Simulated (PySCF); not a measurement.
# C₅H₆F₃N: a tour of settings, part 2 of 2

PySCF 2.14.0. Atoms count from 0.

## (5) Nuclear shieldings: X3LYP/pcseg-1

Job settings and geometry (Å):

```
{"job": {"kind": "nmr", "xc": "X3LYP", "basis": "pcseg-1", "pop": false}, "charge": 0, "multiplicity": 1}
N      3.514064     0.532782     0.175724
C      2.385145     0.645328    -0.369706
C      1.192453    -0.151527    -0.106934
C      0.042902     0.038593    -0.748425
C     -1.196458    -0.766983    -0.512162
C     -2.333577     0.124180    -0.039274
F     -2.630637     1.087887    -0.921583
F     -3.462929    -0.573813     0.158971
F     -2.054595     0.735261     1.119679
H      3.578042    -0.202553     0.880497
H      2.287578     1.420742    -1.124524
H      1.286195    -0.928883     0.642808
H     -0.045040     0.821675    -1.490276
H     -1.528990    -1.240460    -1.440165
H     -1.038568    -1.534239     0.247803
```

Level: GIAO X3LYP/pcseg-1 NMR shielding, non-relativistic, gas phase.

What it wrote:

```text
coarse grid: 13472 points
cycle   1  E = -547.8678743142  dE =  1.370e+00  |g| = 8.890e-01  |ddm| = 3.958e+00
cycle   2  E = -547.6656217591  dE =  2.023e-01  |g| = 1.408e+00  |ddm| = 1.955e+00
cycle   3  E = -548.0145373673  dE = -3.489e-01  |g| = 1.530e-01  |ddm| = 1.282e+00
cycle   4  E = -548.0189869173  dE = -4.450e-03  |g| = 8.130e-02  |ddm| = 2.360e-01
cycle   5  E = -548.0205301841  dE = -1.543e-03  |g| = 2.044e-02  |ddm| = 1.118e-01
cycle   6  E = -548.0206162999  dE = -8.612e-05  |g| = 3.580e-03  |ddm| = 2.144e-02
cycle   7  E = -548.0206185708  dE = -2.271e-06  |g| = 1.566e-03  |ddm| = 4.125e-03
final grid: 134080 points
cycle   8  E = -548.0982139222  dE = -3.707e-05  |g| = 7.904e-03  |ddm| = 3.746e-02
cycle   9  E = -548.0981999018  dE =  1.402e-05  |g| = 1.161e-02  |ddm| = 1.627e-02
cycle  10  E = -548.0982268672  dE = -2.697e-05  |g| = 1.468e-03  |ddm| = 9.597e-03
cycle  11  E = -548.0982274210  dE = -5.538e-07  |g| = 2.583e-04  |ddm| = 1.645e-03
cycle  12  E = -548.0982274337  dE = -1.260e-08  |g| = 1.239e-04  |ddm| = 3.325e-04
cycle  13  E = -548.0982274364  dE = -2.795e-09  |g| = 2.386e-05  |ddm| = 1.108e-04
cycle  14  E = -548.0982274365  dE = -7.435e-11  |g| = 1.382e-05  |ddm| = 3.454e-05
converged SCF energy = -548.0982274365

GIAO shielding tensors (ppm)
atom      isotropic    diamagn.    paramagn.     s11        s22        s33       span
  0 N      -81.985     320.471    -402.456   -392.439    -83.890    230.374    622.813
  1 C       24.307     252.217    -227.909    -80.948     32.019    121.851    202.799
  2 C       49.558     255.739    -206.181    -42.512     68.266    122.920    165.432
  3 C       54.239     258.110    -203.871    -47.917     47.346    163.288    211.205
  4 C      147.122     249.413    -102.291    128.893    147.461    165.011     36.118
  5 C       55.377     243.634    -188.257     53.694     54.637     57.800      4.106
  6 F      266.984     475.342    -208.357    182.807    270.277    347.868    165.061
  7 F      257.847     470.004    -212.158    171.358    252.972    349.211    177.854
  8 F      262.086     478.212    -216.126    177.669    267.630    340.960    163.291
  9 H       21.185      34.919     -13.734     11.095     25.655     26.806     15.711
 10 H       23.912      29.316      -5.404     21.683     22.205     27.848      6.164
 11 H       26.092      34.982      -8.890     21.974     25.586     30.717      8.743
 12 H       25.739      33.945      -8.206     22.932     24.612     29.674      6.741
 13 H       28.849      28.607       0.242     25.664     28.109     32.775      7.111
 14 H       29.202      31.493      -2.291     25.821     29.095     32.690      6.870
```

Run time: 19 s. Hardware: 1 thread of Arm Neoverse V1, shared host; peak memory 0.69 GiB.

The references, computed at this level on geometries of the same kind, shield at (ppm): ¹H TMS 31.94, ¹³C TMS 192.7, ¹⁹F CFCl3 179.3, ¹⁵N NH3 269.7. Their shielding less the atom's gives the shift. The references are single molecules in the gas phase, so shifts against H2O, NH3, PH3, H3PO4 or CFCl3 are not on the usual liquid scales and can be off by tens of ppm. Atoms listed in one row are averaged.

| atoms | environment | σ (ppm) | δ (ppm) |
| --- | --- | --- | --- |
| C1 | C=N carbon | 24.3 | 168.4 |
| C2 | alkene CH | 49.6 | 143.1 |
| C3 | alkene CH | 54.2 | 138.5 |
| C5 | CF3 carbon | 55.4 | 137.3 |
| C4 | allylic sp3 CH2 | 147.1 | 45.6 |
| H9 | hydrogen on an imine nitrogen | 21.19 | 10.75 |
| H10 | hydrogen on a C=N carbon | 23.91 | 8.03 |
| H12 | hydrogen on an alkene CH | 25.74 | 6.20 |
| H11 | hydrogen on an alkene CH | 26.09 | 5.85 |
| H13, H14 | hydrogen on an allylic sp3 CH2 | 29.03 | 2.91 |
| N0 | imine nitrogen | -82.0 | 351.7 |
| F6, F7, F8 | fluorine of a CF3 group | 262.3 | -83.0 |

## (6) NMR shieldings: LDA/cc-pVDZ-PP

Job settings and geometry (Å):

```
{"job": {"kind": "nmr", "xc": "LDA", "basis": "cc-pVDZ-PP", "pop": true, "scf": {"max_cycle": 68}}, "charge": 0, "multiplicity": 1}
N      2.811251     0.426226     0.140579
C      1.908116     0.516262    -0.295765
C      0.953962    -0.121222    -0.085547
C      0.034322     0.030874    -0.598740
C     -0.957166    -0.613586    -0.409730
C     -1.866862     0.099344    -0.031419
F     -2.104510     0.870310    -0.737266
F     -2.770343    -0.459050     0.127177
F     -1.643676     0.588209     0.895743
H      2.862434    -0.162042     0.704398
H      1.830062     1.136594    -0.899619
H      1.028956    -0.743106     0.514246
H     -0.036032     0.657340    -1.192221
H     -1.223192    -0.992368    -1.152132
H     -0.830854    -1.227391     0.198242
```

Method: LDA/cc-pVDZ-PP.

What it wrote:

```text
KeyError: 'Element n (Z=7) not found in basis cc-pVDZ-PP version 0'
```

Wall time 0.03 s (1 thread of Arm Neoverse V1, shared host).

Why it failed: The basis cc-pVDZ-PP has no functions for an element of the molecule, so the input was refused before any integral. Besides, the coordinates were scaled in this input. The remedy is to choose a basis that covers all elements, and undo the other change.

## (7) Run by run: spin-spin couplings

Couplings (Hz), each a mean over the pairs like the one named, with basis size and wall time:

| run | C5–F6 | C1–H10 | C3–H12 | C2–H11 | C4–H13 | F6–F7 | N0–H9 | functions | time |
| --- | --- | --- | --- | --- | --- | --- | --- | --- | --- |
| PW91/6-31G | -377.7 | 175.5 | 163.3 | 155.6 | 154.8 | 64.2 | -45.4 | 93 | 20 s |
| PBE0/cc-pVDZ | -253.3 | 160.6 | 151.9 | 149.2 | 144.4 | 127.0 | -53.1 | 156 | 51 s |

## (8) Summary of results

What follows sums up all 2 parts.

| quantity | value |
| --- | --- |
| lowest singlet (BP86/def2-SVPD) | 4.15 eV (299 nm), f = 0.003 |
| brightest single state of those computed | state 2, 6.05 eV, f = 0.927 |
| lowest triplet | 3.54 eV |
| largest coupling of the table (PW91/6-31G) | ¹J(C,F) C5–F6, -377.7 Hz (mean over like pairs) |
| ¹³C shifts against TMS (X3LYP/pcseg-1) | 168.4, 143.1, 138.5, 137.3, 45.6 ppm |
| ¹H shifts against TMS (X3LYP/pcseg-1, means over atoms taken as alike) | 10.75, 8.03, 6.20, 5.85, 2.91 ppm |
| ¹⁵N shifts against NH3 (X3LYP/pcseg-1) | 351.7 ppm |
| ¹⁹F shifts against CFCl3 (X3LYP/pcseg-1, means over atoms taken as alike) | -83.0 ppm |
| range of J(C5,F6), mean over like pairs | -377.7 to -253.3 Hz |
| property runs in this session | 5, of which 1 failed and 0 gave unsound results |

Single values in the summary come from the first sound run of each kind (BP86/def2-SVPD; PW91/6-31G; X3LYP/pcseg-1), which need not be the best level. The first singlet state (HOMO→LUMO 0.99) lies at 4.15 eV and is weak; of the 3 states computed, the strongest absorption comes from state 2 at 6.05 eV. The lowest triplet lies 0.61 eV below the lowest singlet. In the run at PW91/6-31G, the largest coupling of the table is C5–F6 (mean over like pairs), -377.7 Hz, of which the Fermi-contact term gives -354.8 Hz. Couplings across rotatable bonds belong to this one conformer; where others are populated, the observed values are averages. Density functionals describe couplings to fluorine poorly, F–F couplings above all, so those rows are rough. At X3LYP/pcseg-1: Shielding is most anisotropic at N0 (span 623 ppm, paramagnetic term -402 ppm). The coupling C5–F6, as a mean over pairs of its kind, runs from -377.7 Hz (PW91/6-31G) to -253.3 Hz (PBE0/cc-pVDZ). Couplings from bases without tight functions are rough.
